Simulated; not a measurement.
# PdPt3: a trial structure relaxed, part 2 of 3

Aim: relax a trial structure of PdPt3 and see where it ends.

DFT PBE, scalar-relativistic, plane waves, PAW. Earlier steps stand in the parts before.

**4. Another rough relaxation**

The end of the coarse run is made exact in the group found at a tolerance of 0.06 Å and reduced to its primitive cell.

File input.yaml:

```yaml
crystal:
  lattice:
    - [5.3824277912, 0.0, 0.0]
    - [-2.6912138956, 4.6613192012, 0.0]
    - [0.0, 0.0, 2.6327318398]
  atoms:
    - { symbol: Pd, position: [0.0, 0.0, 0.0] }
    - { symbol: Pt, position: [0.5, 0.0, 0.0] }
    - { symbol: Pt, position: [0.0, 0.5, 0.0] }
    - { symbol: Pt, position: [0.5, 0.5, 0.0] }
basis:
  ecutwfc: 420
kpoints:
  mp_grid: { grid: [6, 6, 6] }
hamiltonian:
  xc: pbe
scf:
  occupations: { method: gaussian, width: 0.1 }
  lower_state_search: "off"
output:
  forces: true
  stress: true
  eigenvalues: true
relax:
  adjacent_minimum: "off"
  f_tol: 0.04
  max_steps: 70
  cell: { stress_tol: 0.4 }
```

Run with:

```bash
$ dft run input.yaml --threads 1 --pin off --max-ram 2560MiB --backend cpu --events-out ev --progress --plain --runs-dir out
```

What it wrote:

```text
Warning: RAYON_NUM_THREADS=1 ignored (pool sized by the plan → 1); use --threads N
Engine: dft, x86_64-unknown-linux-gnu
Pseudopotentials: kind: paw
Pseudopotential: Pd, paw, valence charge 18, recommended cutoff 420 eV (normal), Pd.paw
Pseudopotential: Pt, paw, valence charge 18, recommended cutoff 420 eV (normal), Pt.paw
Functional definition: PBE
  parameter kappa = 0.804
  parameter beta = 0.06672455060314922
  exchange = pbe_x(kappa = kappa, mu = beta*pi^2/3)
  correlation = pbe_c(beta = beta)
Crystal: 4 atoms, lattice volume = 66.053 Å³
Basis set: ecut = 420 eV, 1287 PW (Γ), exchange–correlation on 72×72×36 points (8 copies of the dense FFT grid, shifted against one another)
Bands: 44, of which v1, the nominal top of the filled ones, is band 36 counted from 1 (35 counted from 0)
Symmetry: 24 space group operations
Space group: P6/mmm (ITA 191), of the structure as read, at distance tolerance 4.0e-5 Å
k-points: 28 of 216
Non-local potential: Pd, projectors of the file, l = 0: 2, l = 1: 2, l = 2: 2, l = 3: 1
Non-local potential: Pt, projectors of the file, l = 0: 3, l = 1: 2, l = 2: 2, l = 3: 1
PAW form: soft (Blöchl's): semilocal exchange-correlation on the pseudo side does not see the compensation charge
PAW one-centre angular grid: Pd, 590 points (default); XC on 64 Gauss nodes
PAW one-centre angular grid: Pt, 590 points (default); XC on 64 Gauss nodes
Initial density: superposition of atomic densities (neutral atoms: chi_scale 0, normalization atom), corrected by the library's trained network
Initial wavefunctions: pseudopotential atomic-orbital guess
Functional: x = pbe(κ = 0.804, μ = 0.2195149727645171), c = pbe(β = 0.06672455060314922)
SCF iter   1: F=—  HF=-44541.149916 eV  |F-HF|=—  |Δ(HF+E_count)|=         —  Δρ=1.20e-2  dr2=5.87e-2  ethr=1.77e-3  ⟨swp⟩=5.6  Hψ=4381  notcnv=0  defer=18
preconditioner: auto → Kerker (q_TF=auto, 2.768 Å⁻¹)  [metal: Δε(μ)=0.011 eV  Ē_g=8.489 eV  σ=0.100 eV  W_gap=0.06  n_scr=32 (ndim 8)  ℏωp=28.9 eV  f_vac=0.000  D(μ)=4.52/eV (n_scr^D=44)]
SCF iter   2: F=—  HF=-44541.144084 eV  |F-HF|=—  |Δ(HF+E_count)|=   5.83e-3  Δρ=6.29e-3  dr2=1.67e-2  ethr=8.15e-5  ⟨swp⟩=1.0  Hψ=1456  notcnv=0  defer=18
SCF iter   3: F=—  HF=-44541.141193 eV  |F-HF|=—  |Δ(HF+E_count)|=   2.89e-3  Δρ=5.95e-4  dr2=3.61e-4  ethr=2.32e-5  ⟨swp⟩=1.0  Hψ=1161  notcnv=0  defer=18
SCF iter   4: F=—  HF=-44541.141163 eV  |F-HF|=—  |Δ(HF+E_count)|=   2.95e-5  Δρ=1.98e-4  dr2=3.11e-5  ethr=5.01e-7  ⟨swp⟩=2.3  Hψ=1611  notcnv=0  defer=18
SCF iter   5: F=—  HF=-44541.141106 eV  |F-HF|=—  |Δ(HF+E_count)|=   5.68e-5  Δρ=5.55e-5  dr2=5.15e-6  ethr=4.33e-8  ⟨swp⟩=2.1  Hψ=1667  notcnv=0  defer=18
SCF iter   6: F=—  HF=-44541.141106 eV  |F-HF|=—  |Δ(HF+E_count)|=   5.89e-7  Δρ=1.51e-5  dr2=1.38e-7  ethr=7.16e-9  ⟨swp⟩=1.2  Hψ=1171  notcnv=0  defer=18
SCF iter   7: F=-44541.141106 eV  HF=-44541.141106 eV  |F-HF|=4.80e-10  |Δ(HF+E_count)|=  4.80e-10  Δρ=4.25e-6  dr2=1.19e-8  ethr=1.39e-10  ⟨swp⟩=7.9  Hψ=4549  notcnv=0
SCF 1 converged in 7 iterations: F = -44541.141106 eV  dr2 = 1.19e-8
relax step   1: F+E_penalty+E_count = -44541.14110563 eV  Δ(F+E_penalty+E_count) = +0.000e0 eV  max|allowed force component| = 5.261e-29 eV/Å  Δτ_max = 0.0000 Å  P = +2.981 GPa  Ω = 66.053 Å³  (7 SCF iters, dr2 threshold 1.00e-7 eV, accepted)
Crystal: 4 atoms, lattice volume = 68.397 Å³
Basis set: ecut = 420 eV, 1359 PW (Γ), exchange–correlation on 72×72×36 points (8 copies of the dense FFT grid, shifted against one another)
Initial density: handed on by an earlier stage of this run
Initial wavefunctions: those handed on with the density
iter 1 solved again at ethr=1.22e-5 eV; its pass at ethr=3.10e-3 eV (dr2=8.81e-3 eV) is discarded
SCF iter   1: F=—  HF=-44541.151086 eV  |F-HF|=—  |Δ(HF+E_count)|=         —  Δρ=4.21e-3  dr2=9.22e-3  ethr=1.22e-5  ⟨swp⟩=2.1  Hψ=5782  notcnv=0
preconditioner: auto → Kerker (q_TF=auto, 2.752 Å⁻¹)  [metal: Δε(μ)=0.004 eV  Ē_g=8.264 eV  σ=0.100 eV  W_gap=0.02  n_scr=32 (ndim 8)  ℏωp=28.4 eV  f_vac=0.000  D(μ)=6.01/eV (n_scr^D=68)]
SCF iter   2: F=—  HF=-44541.150041 eV  |F-HF|=—  |Δ(HF+E_count)|=   1.05e-3  Δρ=2.20e-3  dr2=2.69e-3  ethr=1.22e-5  ⟨swp⟩=1.0  Hψ=1232  notcnv=0
SCF iter   3: F=—  HF=-44541.149654 eV  |F-HF|=—  |Δ(HF+E_count)|=   3.87e-4  Δρ=4.09e-4  dr2=1.50e-4  ethr=3.73e-6  ⟨swp⟩=1.5  Hψ=1433  notcnv=0
SCF iter   4: F=—  HF=-44541.149588 eV  |F-HF|=—  |Δ(HF+E_count)|=   6.65e-5  Δρ=1.22e-4  dr2=8.72e-6  ethr=2.08e-7  ⟨swp⟩=1.7  Hψ=1519  notcnv=0
SCF iter   5: F=—  HF=-44541.149589 eV  |F-HF|=—  |Δ(HF+E_count)|=   1.36e-6  Δρ=3.76e-5  dr2=7.93e-7  ethr=1.21e-8  ⟨swp⟩=2.3  Hψ=2067  notcnv=0
SCF iter   6: F=-44541.149589 eV  HF=-44541.149589 eV  |F-HF|=7.33e-9  |Δ(HF+E_count)|=   2.75e-7  Δρ=8.10e-6  dr2=2.32e-8  ethr=5.56e-10  ⟨swp⟩=4.6  Hψ=3918  notcnv=0
SCF 2 converged in 6 iterations: F = -44541.149589 eV  dr2 = 2.32e-8
relax step   2: F+E_penalty+E_count = -44541.14958927 eV  Δ(F+E_penalty+E_count) = -8.484e-3 eV  max|allowed force component| = 7.047e-29 eV/Å  Δτ_max = 0.0000 Å  P = -3.198 GPa  Ω = 68.397 Å³  energy of the carried Pulay correction = -9.267e-4 eV  (6 SCF iters, dr2 threshold 4.00e-7 eV, accepted)
Crystal: 4 atoms, lattice volume = 67.247 Å³
Basis set: ecut = 420 eV, 1299 PW (Γ), exchange–correlation on 72×72×36 points (8 copies of the dense FFT grid, shifted against one another)
iter 1 solved again at ethr=3.96e-6 eV; its pass at ethr=3.10e-3 eV (dr2=2.85e-3 eV) is discarded
SCF iter   1: F=—  HF=-44541.166536 eV  |F-HF|=—  |Δ(HF+E_count)|=         —  Δρ=1.82e-3  dr2=2.55e-3  ethr=3.96e-6  ⟨swp⟩=1.7  Hψ=5063  notcnv=0
preconditioner: auto → Kerker (q_TF=auto, 2.760 Å⁻¹)  [metal: Δε(μ)=0.024 eV  Ē_g=8.351 eV  σ=0.100 eV  W_gap=0.14  n_scr=32 (ndim 8)  ℏωp=28.6 eV  f_vac=0.000  D(μ)=5.54/eV (n_scr^D=68)]
SCF iter   2: F=—  HF=-44541.166275 eV  |F-HF|=—  |Δ(HF+E_count)|=   2.60e-4  Δρ=9.53e-4  dr2=7.18e-4  ethr=3.54e-6  ⟨swp⟩=1.0  Hψ=1232  notcnv=0
SCF iter   3: F=—  HF=-44541.166163 eV  |F-HF|=—  |Δ(HF+E_count)|=   1.12e-4  Δρ=1.85e-4  dr2=3.51e-5  ethr=9.98e-7  ⟨swp⟩=1.0  Hψ=1235  notcnv=0
SCF iter   4: F=—  HF=-44541.166103 eV  |F-HF|=—  |Δ(HF+E_count)|=   6.01e-5  Δρ=5.46e-5  dr2=1.59e-6  ethr=4.88e-8  ⟨swp⟩=1.5  Hψ=1270  notcnv=0
iter 5 did not close the SCF: its close was put off for the readings that it lacked (scf_convergence_deferred on its scf_iter line)
SCF iter   5: F=-44541.166103 eV  HF=-44541.166103 eV  |F-HF|=2.09e-8  |Δ(HF+E_count)|=   4.32e-7  Δρ=1.46e-5  dr2=1.13e-7  ethr=2.21e-9  ⟨swp⟩=2.1  Hψ=1683  notcnv=0
SCF iter   6: F=-44541.166103 eV  HF=-44541.166103 eV  |F-HF|=1.14e-9  |Δ(HF+E_count)|=   4.34e-8  Δρ=3.20e-6  dr2=3.59e-9  ethr=1.58e-10  ⟨swp⟩=2.1  Hψ=3716  notcnv=0
SCF 3 converged in 6 iterations: F = -44541.166103 eV  dr2 = 3.59e-9
relax step   3: F+E_penalty+E_count = -44541.16610320 eV  Δ(F+E_penalty+E_count) = -1.651e-2 eV  max|allowed force component| = 8.835e-29 eV/Å  Δτ_max = 0.0000 Å  P = -0.276 GPa  Ω = 67.247 Å³  energy of the carried Pulay correction = -4.538e-4 eV  (6 SCF iters, dr2 threshold 4.00e-7 eV, accepted)
Crystal: 4 atoms, lattice volume = 67.130 Å³
iter 1 solved again at ethr=2.96e-8 eV; its pass at ethr=3.10e-3 eV (dr2=2.13e-5 eV) is discarded
SCF iter   1: F=—  HF=-44541.166366 eV  |F-HF|=—  |Δ(HF+E_count)|=         —  Δρ=2.04e-4  dr2=2.24e-5  ethr=2.96e-8  ⟨swp⟩=3.1  Hψ=5220  notcnv=0
preconditioner: auto → Kerker (q_TF=auto, 2.760 Å⁻¹)  [metal: Δε(μ)=0.023 eV  Ē_g=8.367 eV  σ=0.100 eV  W_gap=0.13  n_scr=32 (ndim 8)  ℏωp=28.7 eV  f_vac=0.000  D(μ)=5.48/eV (n_scr^D=68)]
SCF iter   2: F=—  HF=-44541.166308 eV  |F-HF|=—  |Δ(HF+E_count)|=   5.75e-5  Δρ=1.07e-4  dr2=6.41e-6  ethr=2.96e-8  ⟨swp⟩=1.0  Hψ=1232  notcnv=0
iter 3 did not close the SCF: its close was put off for the readings that it lacked (scf_convergence_deferred on its scf_iter line)
SCF iter   3: F=-44541.166307 eV  HF=-44541.166307 eV  |F-HF|=1.92e-7  |Δ(HF+E_count)|=   9.76e-7  Δρ=2.01e-5  dr2=3.89e-7  ethr=8.91e-9  ⟨swp⟩=1.1  Hψ=1240  notcnv=0
iter 4 did not close the SCF: its close was put off for the readings that it lacked (scf_convergence_deferred on its scf_iter line)
SCF iter   4: F=-44541.166307 eV  HF=-44541.166307 eV  |F-HF|=7.42e-10  |Δ(HF+E_count)|=   5.16e-8  Δρ=6.36e-6  dr2=2.21e-8  ethr=5.40e-10  ⟨swp⟩=1.5  Hψ=1384  notcnv=0
iter 5 did not close the SCF: its close was put off for the readings that it lacked (scf_convergence_deferred on its scf_iter line)
SCF iter   5: F=-44541.166307 eV  HF=-44541.166307 eV  |F-HF|=1.02e-10  |Δ(HF+E_count)|=   3.73e-9  Δρ=1.88e-6  dr2=1.93e-9  ethr=3.07e-11  ⟨swp⟩=2.3  Hψ=1860  notcnv=0
SCF iter   6: F=-44541.166307 eV  HF=-44541.166307 eV  |F-HF|=1.46e-11  |Δ(HF+E_count)|=  5.68e-10  Δρ=4.04e-7  dr2=5.99e-11  ethr=2.68e-12  ⟨swp⟩=1.0  Hψ=3108  notcnv=0
SCF 4 converged in 6 iterations: F = -44541.166307 eV  dr2 = 5.99e-11
relax step   4: F+E_penalty+E_count = -44541.16630718 eV  Δ(F+E_penalty+E_count) = -2.040e-4 eV  max|allowed force component| = 6.847e-30 eV/Å  Δτ_max = 0.0000 Å  P = +0.028 GPa  Ω = 67.130 Å³  energy of the carried Pulay correction = -4.073e-4 eV  (6 SCF iters, dr2 threshold 4.00e-7 eV, accepted)
Initial wavefunctions: pseudopotential atomic-orbital guess (no wavefunctions were taken with the density)
iter 1 solved again at ethr=3.22e-8 eV; its pass at ethr=3.10e-3 eV (dr2=2.32e-5 eV) is discarded
SCF iter   1: F=—  HF=-44541.166701 eV  |F-HF|=—  |Δ(HF+E_count)|=         —  Δρ=1.36e-4  dr2=4.24e-7  ethr=3.22e-8  ⟨swp⟩=3.2  Hψ=7216  notcnv=0
SCF iter   2: F=—  HF=-44541.166682 eV  |F-HF|=—  |Δ(HF+E_count)|=   1.93e-5  Δρ=6.93e-5  dr2=1.10e-7  ethr=5.89e-10  ⟨swp⟩=2.4  Hψ=2012  notcnv=0
iter 3 did not close the SCF: its close was put off for the readings that it lacked (scf_convergence_deferred on its scf_iter line)
SCF iter   3: F=-44541.166694 eV  HF=-44541.166694 eV  |F-HF|=6.32e-9  |Δ(HF+E_count)|=   1.22e-5  Δρ=1.98e-6  dr2=3.85e-10  ethr=1.52e-10  ⟨swp⟩=2.7  Hψ=2136  notcnv=0
iter 4 did not close the SCF: its close was put off for the readings that it lacked (scf_convergence_deferred on its scf_iter line)
SCF iter   4: F=-44541.166694 eV  HF=-44541.166694 eV  |F-HF|=1.46e-11  |Δ(HF+E_count)|=   6.42e-9  Δρ=2.53e-7  dr2=1.73e-11  ethr=1.00e-12  ⟨swp⟩=1.3  Hψ=1455  notcnv=0
iter 5 did not close the SCF: its close was put off for the readings that it lacked (scf_convergence_deferred on its scf_iter line)
SCF iter   5: F=-44541.166694 eV  HF=-44541.166694 eV  |F-HF|=7.28e-12  |Δ(HF+E_count)|=  4.37e-11  Δρ=4.08e-8  dr2=6.97e-13  ethr=1.00e-12  ⟨swp⟩=1.0  Hψ=1232  notcnv=0
iter 6 did not close the SCF: its close was put off for the readings that it lacked (scf_convergence_deferred on its scf_iter line)
SCF iter   6: F=-44541.166694 eV  HF=-44541.166694 eV  |F-HF|=7.28e-12  |Δ(HF+E_count)|=  7.28e-12  Δρ=7.97e-9  dr2=7.99e-14  ethr=1.00e-12  ⟨swp⟩=1.0  Hψ=1232  notcnv=0
SCF iter   7: F=-44541.166694 eV  HF=-44541.166694 eV  |F-HF|=2.18e-11  |Δ(HF+E_count)|=  2.18e-11  Δρ=2.27e-9  dr2=7.66e-15  ethr=1.00e-12  ⟨swp⟩=1.0  Hψ=2576  notcnv=0
SCF 5 converged in 7 iterations: F = -44541.166694 eV  dr2 = 7.66e-15
relax step   5: F+E_penalty+E_count = -44541.16669378 eV  Δ(F+E_penalty+E_count) = -3.866e-4 eV  max|allowed force component| = 1.157e-29 eV/Å  Δτ_max = 0.0000 Å  P = +0.022 GPa  Ω = 67.130 Å³  stress off target by 2.83e-2 GPa  SCF on the basis re-selected at this cell (its energy is not comparable with the rows above)  (7 SCF iters)
basis re-selected at this cell: Δ(F+E_penalty+E_count) = -3.866e-4 eV, ΔP = -0.006 GPa vs the last step (what re-selecting the basis moved, of the pressure what is left beyond the Pulay correction that the steps carried, after the strain that the cell walked since its last selection, with what the two solves' SCF thresholds leave and, on support functions, any second-order correction that the steps lacked; it is no measure of the basis error at this ecutwfc). This SCF's stress stands 2.83e-2 GPa from its target on what of the cell is left free (relax.cell.stress_tol is 4.00e-1 GPa) and its largest allowed force component is 1.16e-29 eV/Å (relax.f_tol is 4.00e-2 eV/Å): within both
SCF converged after 7 iterations
Free energy (F): -44541.166694 eV
Harris-Foulkes:  -44541.166694 eV  (|F-HF|=2.18e-11)
Internal energy: -44541.139280 eV  (E = F + TS)
E sigma→0 (E₀):  -44541.152987 eV
Entropy (-TS):   -0.027414 eV (-6.853 meV/atom)
Fermi energy:    19.102756 eV
--- Per-component energies (eV) ---
  E_band       = -727.591251
  E_kinetic    = 2424.650907
  E_local      = -6961.839719  (includes V_loc(G=0)·N_el)
  E_nonlocal   = 816.406589
  E_hartree    = 2653.967475
  E_xc         = -952.767744
  E_vxc        = -1118.351083  (∫ρ·V_xc dr)
  E_paw        = -32112.569334  (= ΣΔE_a)
  E_vpaw       = -1196.393641  (= ΣTr[D̂ρ^β])
  E_aug_tail   = 0.000748  (compensation charges beyond the density's cutoff)
  E_ewald      = -10408.988203
  E_smearing   = -0.027414  (= −TS)
  E_closure    = -0.000000  (closes the sum)
  Σ components = -44541.166694   (vs F -44541.166694, Δ=0.00e0)
--- Forces (eV/Å), atoms counted from 1 ---
  atom   1  Pd     0.00000000    -0.00000000     0.00000000
  atom   2  Pt     0.00000000     0.00000000     0.00000000
  atom   3  Pt     0.00000000     0.00000000    -0.00000000
  atom   4  Pt     0.00000000     0.00000000     0.00000000
  max |Σ_I F_I| component: 2.10e-29 eV/Å
--- Stress (GPa, compression-positive) ---
        0.019217       0.000000       0.000000
        0.000000       0.019217      -0.000000
        0.000000      -0.000000       0.028262
  P = ⅓ Tr σ = 0.0222 GPa (0.222 kbar)
--- Band table (eV; the first three rows and the last of 28) ---
  k-point 0: bands = ["-78.7972", "-78.7711", "-78.7711", "-64.9441", "-33.3852", "-33.1983", "-33.1983", "-32.9516", "-32.9190", "-32.9190", "-32.6628", "-32.6203", "-32.6203", "-30.7535", "-30.7535", "-30.3324", "10.8014", "13.1262", "13.1262", "13.1756", "13.8842", "14.7265", "14.7265", "15.5002", "16.1549", "16.1549", "17.1195", "17.1878", "17.1878", "18.8989", "18.8989", "19.1842", "19.5656", "19.5855", "19.5855", "19.8343", "19.8343", "19.8436", "19.8436", "20.2253", "24.9549", "24.9549", "26.0420", "33.2349"]
  k-point 1: bands = ["-78.7927", "-78.7667", "-78.7667", "-64.9378", "-33.3755", "-33.1893", "-33.1893", "-32.9442", "-32.9119", "-32.9119", "-32.7540", "-32.7084", "-32.7084", "-30.7471", "-30.7471", "-30.4036", "11.3804", "13.3427", "13.3427", "13.3734", "14.5589", "15.6600", "15.8066", "15.8066", "15.8805", "15.8805", "16.2347", "16.2347", "16.3662", "18.4041", "18.4041", "18.6027", "19.1248", "19.1248", "19.8656", "19.8656", "20.2603", "21.2360", "21.4300", "21.4300", "25.0072", "25.0072", "25.9929", "30.1718"]
  k-point 2: bands = ["-78.7837", "-78.7578", "-78.7578", "-64.9250", "-33.3561", "-33.1715", "-33.1715", "-32.9335", "-32.9292", "-32.8976", "-32.8976", "-32.8820", "-32.8820", "-30.7341", "-30.7341", "-30.5445", "12.4348", "13.7272", "13.7272", "13.7758", "14.1072", "14.4242", "14.4242", "16.3982", "16.3982", "16.6183", "17.5577", "17.5577", "17.6154", "18.3419", "18.3419", "18.5864", "18.7005", "18.7005", "19.9313", "19.9313", "20.3308", "23.3231", "23.5467", "23.5467", "25.1025", "25.1025", "25.3450", "26.2188"]
  k-point 27: bands = ["-78.7663", "-78.7663", "-78.7534", "-64.9187", "-33.1724", "-33.1724", "-33.0857", "-32.9947", "-32.9947", "-32.9880", "-32.9880", "-32.9677", "-32.9557", "-30.7398", "-30.7398", "-30.6146", "14.6700", "14.6700", "14.6794", "15.0923", "15.0923", "15.2686", "15.2686", "15.4799", "15.6835", "15.6835", "15.9427", "16.5957", "16.5957", "17.1362", "17.2026", "17.2026", "19.0091", "19.0091", "19.1140", "20.2236", "23.3403", "23.3403", "23.6938", "23.6938", "23.7861", "23.8470", "27.8491", "31.0314"]
--- Relaxed structure (4 steps of the walk, 4 accepted, 1 SCFs on fresh bases) ---
  F+E_penalty+E_count = -44541.16669378 eV   max|allowed force component| = 1.157e-29 eV/Å   (the final SCF, on the basis selected at the relaxed cell)
  cell:  # Å, volume = 67.1304 Å³
    - [5.379857139479548, 2.735370722016281e-33, -8.718994176426897e-33]
    - [-2.689928569739774, 4.659092951520371, 4.655609654967734e-33]
    - [-4.5156303662574575e-33, 8.362278456032328e-34, 2.6782250843180075]
  atoms:
    - { symbol: Pd, position: [1.068038515704516e-35, 8.607765050219143e-37, 1.5557839224151084e-35] }
    - { symbol: Pt, position: [0.5, -1.979785961550403e-35, 3.7657801803356053e-35] }
    - { symbol: Pt, position: [5.942210054672738e-67, 0.5, -7.646035982030261e-35] }
    - { symbol: Pt, position: [0.5, 0.5, 2.324471879279582e-35] }
```

Wall time 23 s (1 thread of Intel Xeon Platinum 8259CL at 2.50GHz (Skylake/Cascade Lake), shared host); peak memory 0.44 GiB.

Relaxation path:

| step | energy from step 1 (eV/cell) | largest force component (eV/Å) | pressure (GPa) | volume (Å³) |
| --- | --- | --- | --- | --- |
| 1 | 0.0000 | 0.0000 | 2.98 | 66.05 |
| 2 | -0.0085 | 0.0000 | -3.20 | 68.40 |
| 3 | -0.0250 | 0.0000 | -0.28 | 67.25 |
| 4 | -0.0252 | 0.0000 | 0.03 | 67.13 |
| 5 | -0.0256 | 0.0000 | 0.02 | 67.13 |

Step 1 is the start. Step 5 repeats the geometry before it on a plane-wave basis chosen anew for that cell, so its energy need not be comparable with the rows above.

|  | before | after | change |
| --- | --- | --- | --- |
| a (Å) | 5.382 | 5.380 | 0.0 % |
| b (Å) | 5.382 | 5.380 | 0.0 % |
| c (Å) | 2.633 | 2.678 | +1.7 % |
| volume (Å³/atom) | 16.51 | 16.78 | +1.6 % |
| shortest distance (Å) | 2.633 | 2.678 | +1.7 % |
| space group (0.01 Å) | P6/mmm | P6/mmm | same |

The run keeps the 24 symmetry operations of the start, so it could not have lowered the symmetry.

**5. Spin check on a coarse mesh**

File input.yaml:

```yaml
crystal:
  lattice:
    - [5.3798571395, 0.0, 0.0]
    - [-2.6899285697, 4.6590929515, 0.0]
    - [0.0, 0.0, 2.6782250843]
  atoms:
    - { symbol: Pd, position: [0.0, 0.0, 0.0], spin: 1.0 }
    - { symbol: Pt, position: [0.5, 0.0, 0.0] }
    - { symbol: Pt, position: [0.0, 0.5, 0.0] }
    - { symbol: Pt, position: [0.5, 0.5, 0.0] }
basis:
  ecutwfc: 420
kpoints:
  mp_grid: { grid: [6, 6, 6] }
hamiltonian:
  xc: pbe
scf:
  occupations: { method: gaussian, width: 0.1 }
  lower_state_search: "off"
output:
  forces: true
  stress: true
  eigenvalues: true
  populations: true
magnetization:
  spin_polarized: true
```

Run with:

```bash
$ dft run input.yaml --threads 1 --pin off --max-ram 2560MiB --backend cpu --events-out ev --progress --plain --runs-dir out
```

What it wrote (excerpt; [...] marks lines left out):

```text
[...]
SCF converged after 15 iterations
Magnetization: 0.0000 μB (36.0000 up, 36.0000 down)
Absolute magnetization: 0.0000 μB (∫|ρ↑−ρ↓|, with the PAW one-centre terms)
Spin contamination: 0.0000 ħ² per cell (⟨S²⟩ above its minimum at these occupations)
[...]
        0.019233       0.000000       0.000000
        0.000000       0.019233       0.000000
        0.000000       0.000000       0.028309
  P = ⅓ Tr σ = 0.0223 GPa (0.223 kbar)
--- Band table (eV; the first three rows and the last of 56) ---
[...]
--- Löwdin populations: 4 sites ---
  site symbol       q [e]    m [muB]
     0     Pd     17.2219     0.0000
     1     Pt     18.0305     0.0000
     2     Pt     18.0305     0.0000
     3     Pt     18.0305     0.0000
  spilling = 0.009537 (of n_electrons = 72.000000)
```

It took 14 s on 1 thread of Intel Xeon Platinum 8259CL at 2.50GHz (Skylake/Cascade Lake), shared host; peak memory 0.48 GiB.

Per atom:

```tsv
atom	Löwdin electrons
Pd1	17.22
Pt2	18.03
Pt3	18.03
Pt4	18.03
```

The Löwdin counts miss 0.69 of the 72 electrons, which the atomic orbitals do not span, so they are no charges.

The same cell is solved with trial moments on Pd. The largest site moment that stays is 0.00 μB and the cell's total 0.00 μB. The workflow keeps spin only above 0.25 μB on a site, so the next run goes without spin.

(Continued in part 3 of 3.)
